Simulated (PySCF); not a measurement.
# C₇H₅CrN₅O₂ (+3): ligand-field states

What do calculations give for the ligand-field states of C₇H₅CrN₅O₂ (+3)?

Computed with PySCF 2.14.0 and routines of our own; the level stands in each step. Atoms count from 0.

### Step 1. The starting structure

20 atoms, charge 3, states of the metal's open shell are computed; geometry from: model geometry, bond lengths from ionic radii.

### Step 2. Ligand-field states: state-averaged CASSCF

Job settings and geometry (Å):

```
{"job": {"kind": "lf", "basis": {"metal": "x2c-TZVPall", "ligand": "x2c-SVPall"}, "nevpt": true}, "charge": 3, "metal": "Cr", "open_shell": "d3"}
Cr     0.000000     0.000000     0.000000
C      0.000000     0.000000     2.035000
O      0.000000     0.000000     3.175000
C      0.000000     0.000000    -2.035000
O      0.000000     0.000000    -3.175000
N      2.095000     0.000000     0.000000
C      3.245000     0.000000     0.000000
H      4.325000     0.000000     0.000000
N      0.647391     1.992463     0.000000
C      1.002760     3.086178     0.000000
H      1.336499     4.113319     0.000000
N     -1.694891     1.231410     0.000000
C     -2.625260     1.907363     0.000000
H     -3.498999     2.542171     0.000000
N     -1.694891    -1.231410     0.000000
C     -2.625260    -1.907363     0.000000
H     -3.498999    -2.542171     0.000000
N      0.647391    -1.992463     0.000000
C      1.002760    -3.086178     0.000000
H      1.336499    -4.113319     0.000000
```

With the program's defaults for keys left out, this is: state-averaged CASSCF of the metal d shell, SC-NEVPT2 on the averaged canonical orbitals, state-interaction spin-orbit coupling.

Command:

```console
> OMP_NUM_THREADS=1 python lf_run.py task.json out
```

This one command runs all jobs of the session in turn.

Log:

```text
basis functions 269, electrons 119, active (3e, 5o)
stage 1: DIIS on the effective Fock matrix, level shift 0.30
cycle   1  E = -1730.9762184838  dE = -1.731e+03  max|g| = 2.341e+00
cycle   2  E = -1731.8967575818  dE = -9.205e-01  max|g| = 2.549e+00
cycle   3  E = -1736.5997743315  dE = -4.703e+00  max|g| = 1.012e+00
cycle   4  E = -1736.2922594322  dE =  3.075e-01  max|g| = 1.904e+00
cycle   5  E = -1737.3958274028  dE = -1.104e+00  max|g| = 1.071e+00
cycle   6  E = -1738.1513728262  dE = -7.555e-01  max|g| = 8.706e-02
cycle   7  E = -1738.1644295766  dE = -1.306e-02  max|g| = 5.719e-02
cycle   8  E = -1738.1709364499  dE = -6.507e-03  max|g| = 2.725e-02
cycle   9  E = -1738.1721228212  dE = -1.186e-03  max|g| = 2.640e-02
cycle  10  E = -1738.1727090494  dE = -5.862e-04  max|g| = 1.720e-02
cycle  11  E = -1738.1728672034  dE = -1.582e-04  max|g| = 1.335e-02
cycle  12  E = -1738.1729657052  dE = -9.850e-05  max|g| = 9.304e-03
cycle  13  E = -1738.1730061862  dE = -4.048e-05  max|g| = 6.900e-03
cycle  14  E = -1738.1730252668  dE = -1.908e-05  max|g| = 5.058e-03
cycle  15  E = -1738.1730173242  dE =  7.943e-06  max|g| = 6.503e-03
cycle  16  E = -1738.1729871060  dE =  3.022e-05  max|g| = 9.075e-03
cycle  17  E = -1738.1729144903  dE =  7.262e-05  max|g| = 1.311e-02
cycle  18  E = -1738.1727545892  dE =  1.599e-04  max|g| = 1.901e-02
cycle  19  E = -1738.1723506563  dE =  4.039e-04  max|g| = 2.897e-02
cycle  20  E = -1738.1714195804  dE =  9.311e-04  max|g| = 4.386e-02
cycle  21  E = -1738.1691194902  dE =  2.300e-03  max|g| = 6.759e-02
stage 2: quasi-Newton rotations from the point of smallest gradient
cycle  23  E = -1738.1730540053  dE = -2.874e-05  max|g| = 1.250e-03
cycle  24  E = -1738.1730578834  dE = -3.878e-06  max|g| = 5.898e-04
cycle  25  E = -1738.1730584203  dE = -5.369e-07  max|g| = 4.144e-04
cycle  26  E = -1738.1730586985  dE = -2.782e-07  max|g| = 1.120e-04
cycle  27  E = -1738.1730587525  dE = -5.397e-08  max|g| = 6.621e-05
cycle  28  E = -1738.1730587684  dE = -1.584e-08  max|g| = 2.656e-05
cycle  29  E = -1738.1730587700  dE = -1.644e-09  max|g| = 4.647e-06
converged average energy = -1738.1730587700

 mult deg   label        CASSCF/cm-1   NEVPT2/cm-1
   4   2   4E2'                0.0           0.0
   2   2   2E1''           10330.1        5144.5
   2   2   2E1'            17067.3       15431.8
   2   2   2E2'            17889.2       15819.3
   2   1   2A1'            18443.3       16330.4
   4   1   4A2'            17154.1       16558.2
   2   1   2A2'            21588.4       19282.7
   4   2   4E1''           16372.9       19452.0
   2   2   2E2'            25430.1       23278.3
   4   2   4E2''           19895.9       23643.2
   2   1   2A2'            32375.4       30243.0
   4   2   4E1''           31395.7       31703.3
   2   2   2E2''           32083.9       33641.2
   2   2   2H              33336.2       34650.2
   2   2   2E1''           35583.1       35491.4
   2   2   2E1''           36053.3       37318.8
   2   2   2E2'            42697.3       37751.1
   2   2   2E2''           38739.8       40603.3
   4   1   4A2'            37769.5       42041.6
   2   1   2A1'            43661.8       42134.6
   2   2   2E1''           41226.2       42250.0
   2   2   2E1''           50099.7       47647.9
   2   2   2E2''           52125.9       50212.5
   2   2   2E1'            51410.5       56071.4
   2   2   2E2'            57154.7       60523.2
   2   1   2A2'            60814.1       62318.3
   2   1   2A1'            70688.3       66043.3
   2   2   2E1''           74233.0       68843.0
   2   2   2E2'            77755.0       74458.6

spin-orbit levels / cm-1
      0.00  x2  4E2' 1.00
    174.08  x2  4E2' 1.00
    352.25  x2  4E2' 1.00
    533.00  x2  4E2' 1.00
   5279.28  x2  2E1'' 1.00
   5550.81  x2  2E1'' 1.00
  15441.89  x2  2E1' 1.00
  15951.82  x2  2E1' 1.00
  16080.66  x2  2E2' 1.00
  16086.85  x2  2E2' 1.00
  16540.70  x2  2A1' 0.94 4A2' 0.04
  16823.99  x2  4A2' 0.95 2A1' 0.04
  16829.27  x2  4A2' 1.00
  19531.69  x2  2A2' 0.71 4E1'' 0.28
  19662.28  x2  4E1'' 0.72 2A2' 0.27
  19706.28  x2  4E1'' 0.98
  19775.16  x2  4E1'' 1.00
  19866.92  x2  4E1'' 1.00
  23220.54  x2  2E2' 0.57 4E2'' 0.43
  23551.00  x2  2E2' 0.69 4E2'' 0.31
  23771.59  x2  4E2'' 0.57 2E2' 0.43
  23900.00  x2  4E2'' 0.69 2E2' 0.31
  24049.49  x2  4E2'' 1.00
  24313.91  x2  4E2'' 1.00
  30465.65  x2  2A2' 0.97 4E1'' 0.03
  31876.86  x2  4E1'' 0.99
  31939.06  x2  4E1'' 0.98
  32007.01  x2  4E1'' 1.00
  32113.02  x2  4E1'' 1.00
  33911.17  x2  2E2'' 1.00
```

It took 2 min on 1 thread of Arm Neoverse N1, shared host; peak memory 0.86 GiB.

In short:

```csv
quantity,value
spin-orbit constant ζ,254 cm⁻¹
```

Powder susceptibility:

```
T (K)  χT (cm³ K/mol)  μ(eff)
    2           0.215    1.31
    5           0.233    1.36
   10           0.263    1.45
   20           0.321    1.60
   30           0.380    1.74
   50           0.496    1.99
   75           0.630    2.25
  100           0.752    2.45
  150           0.964    2.78
  200           1.141    3.02
  250           1.288    3.21
  300           1.407    3.35
```

### Step 3. Summary of results

| quantity | value |
| --- | --- |
| spin-orbit constant ζ (step 2, state-averaged CASSCF) | 254 cm⁻¹ |
| ground multiplicity, μ(eff) at 300 K (step 2, 7 donors at 2.04 to 2.10 Å) | 4, 3.35 μB |

What this shows: In step 2, χT goes from 0.22 at 2 K to 1.41 cm³ K/mol at 300 K, as higher levels fill or mix in.
